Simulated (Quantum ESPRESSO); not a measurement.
**Mg6Au: single point with PBE**

Mg6Au:

```
CELL_PARAMETERS angstrom
4.91916 0.00000 0.00000
0.00000 4.91916 0.00000
0.00000 0.00000 4.91916
ATOMIC_POSITIONS crystal
Mg 0.50000 0.50000 0.20700
Mg 0.50000 0.50000 0.79300
Mg 0.20700 0.50000 0.50000
Mg 0.79300 0.50000 0.50000
Mg 0.50000 0.20700 0.50000
Mg 0.50000 0.79300 0.50000
Au 0.00000 0.00000 0.00000
```

The cell was built by a generator and needn't be a form met in nature.

```yaml
Program: Quantum ESPRESSO 7.5
Task: single point
Functional: PBE
Potentials_or_basis: SSSP 1.3 efficiency PBE
Cutoff: 816 eV
Density_cutoff: 5987 eV
k_mesh: 6 × 6 × 6
Occupations: fermi-dirac, width 0.05 eV
Spin: no spin polarisation
```

The pressure is 75.7 GPa, the largest force is 11.257 eV/Å and the band gap on the k mesh is none (metal or under the smearing width).

Forces on the atoms (eV/Å):
```
Mg    0.000   0.000 -11.257
Mg    0.000   0.000  11.257
Mg  -11.257   0.000   0.000
Mg   11.257   0.000   0.000
Mg    0.000 -11.257   0.000
Mg    0.000  11.257   0.000
Au    0.000   0.000   0.000
```

Levels at points of the mesh, in eV from the Fermi level:
| k point | band 11 | band 12 | band 13 | band 14 | band 15 | band 16 | band 17 | band 18 | band 19 | band 20 |
| --- | --- | --- | --- | --- | --- | --- | --- | --- | --- | --- |
| (0.00, 0.00, 0.00) | -3.33 | -2.59 | -2.59 | -2.59 | -0.77 | -0.77 | 1.91 | 2.63 | 2.63 | 2.63 |
| (0.00, 0.00, -0.50) | -3.13 | -2.46 | -1.21 | -1.21 | -0.85 | -0.34 | -0.34 | -0.22 | 2.17 | 2.69 |
| (0.00, -0.50, -0.50) | -3.50 | -3.13 | -3.05 | -1.18 | -0.74 | 1.08 | 1.08 | 1.91 | 1.91 | 2.29 |
| (-0.50, -0.50, -0.50) | -2.53 | -2.39 | -2.39 | -2.39 | -2.37 | -2.37 | -2.37 | 2.52 | 4.09 | 4.09 |

Wall time 47 s on 1 thread of Intel(R) Xeon(R) 6975P-C (Granite Rapids), on a shared host, peak memory 0.29 GiB.

Caveat: the pressure on the cell as given is tens of GPa; forces of over 1 eV/Å show positions far from the minimum, so gaps and moduli don't describe the material at rest. Spin-orbit coupling is left out, which matters for the levels of Au.
